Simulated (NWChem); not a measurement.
A calculation on ethylene glycol (C2H6O2)

SMILES: OCCO
```xyz
10

O      1.3394    -0.5140     0.0168
C      0.6212     0.6720    -0.2370
C     -0.8180     0.2591    -0.4526
O     -1.3084    -0.4350     0.6556
H      2.2021    -0.2896     0.3758
H      0.6709     1.3635     0.6262
H      1.0037     1.2079    -1.1282
H     -1.4438     1.1528    -0.6069
H     -0.8765    -0.3479    -1.3802
H     -0.6229    -1.0811     0.8715
```
Charge 0, spin multiplicity 1.

Program: NWChem. Structure: optimised with PBE0/def2-SVP, a minimum by its harmonic frequencies. It is one conformer; others weren't searched.

Symmetry labels belong to the abelian group C1 used in the runs, with the axes of the coordinates shown.

Problem. List the lowest 3 singlet excitations that TDA-BHandHLYP/def2-SVP gives, with oscillator strengths.

Solution. 
```csv
state,symmetry,energy (eV),wavelength (nm),f
1,a,8.19,151,0.001
2,a,8.54,145,0.006
3,a,9.45,131,0.004
```
